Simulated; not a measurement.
# CH5Cl2Ga: the cost of one run

Program: an electronic-structure code, Gaussian basis. Level of theory: PBE0-D4, def2-SVP first, then def2-TZVP. These are calculated values, not measurements.

152 further runs of the same task are left out: 152 set aside as unsound or not needed. Runs told in other sessions of the task aren't counted.

## Step 1: The system as given

The guess: 9 atoms, charge 0, spin multiplicity 1.

Atoms are counted from 1 here; the program's logs count them from 0.

Bond lengths: Ga1–C2 2.320 Å, Ga1–Cl3 2.101 Å, Ga1–Cl4 2.101 Å, Ga1–H6 1.948 Å, C2–H7 1.088 Å, C2–H8 1.082 Å, C2–H9 1.082 Å. Angles: C2–Ga1–Cl3 117.8°, C2–Ga1–Cl4 118.2°, C2–Ga1–H6 66.7°, Cl3–Ga1–Cl4 118.5°, Cl3–Ga1–H6 111.9°, Cl4–Ga1–H6 111.7°, Ga1–C2–H7 146.5°, Ga1–C2–H8 72.6°, Ga1–C2–H9 72.7°, H7–C2–H8 110.6°, H7–C2–H9 110.6°, H8–C2–H9 138.8°.

As a file:

```csv
atom,x (Å),y (Å),z (Å)
Ga1,0.15470,-1.12650,0.23460
C2,0.34330,1.11440,-0.33590
Cl3,0.13430,-2.53600,-1.32370
Cl4,0.84630,-1.73190,2.12390
H5,-1.18940,0.86400,0.04760
H6,-1.52970,-0.15630,0.36030
H7,1.00330,1.91440,-0.66570
H8,-0.08580,0.59990,-1.18590
H9,0.32300,1.05800,0.74490
```

Distances that are to change: Ga1–H6 1.95 Å, C2–H5 1.60 Å, Ga1–C2 2.32 Å, H5–H6 1.12 Å.

## Step 2: Constrained relaxation of the guess

The input, hold/in.yaml:

```yaml
crystal:
  periodic: [false, false, false]
  atoms:
    - {symbol: Ga, position_ang: [0.154700, -1.126500, 0.234600]}
    - {symbol: C, position_ang: [0.343300, 1.114400, -0.335900]}
    - {symbol: Cl, position_ang: [0.134300, -2.536000, -1.323700]}
    - {symbol: Cl, position_ang: [0.846300, -1.731900, 2.123900]}
    - {symbol: H, position_ang: [-1.189400, 0.864000, 0.047600]}
    - {symbol: H, position_ang: [-1.529700, -0.156300, 0.360300]}
    - {symbol: H, position_ang: [1.003300, 1.914400, -0.665700]}
    - {symbol: H, position_ang: [-0.085800, 0.599900, -1.185900]}
    - {symbol: H, position_ang: [0.323000, 1.058000, 0.744900]}
basis:
  gaussian: {orbitals: def2-SVP}
hamiltonian: {xc: pbe0, dispersion: d4}
relax: {f_tol: 0.04, max_steps: 150, escape_saddle: false, constraints: [{distance: [0, 5]}, {distance: [1, 4]}, {distance: [0, 1]}, {distance: [4, 5]}]}
```

Command:

```bash
> dft run in.yaml --threads 8 --pin off --events-out ev --progress --plain --max-ram 19148MiB
```

**Question.** How long does this run take on 8 threads of Intel Xeon Platinum 8488C, shared host?

About 12 s.
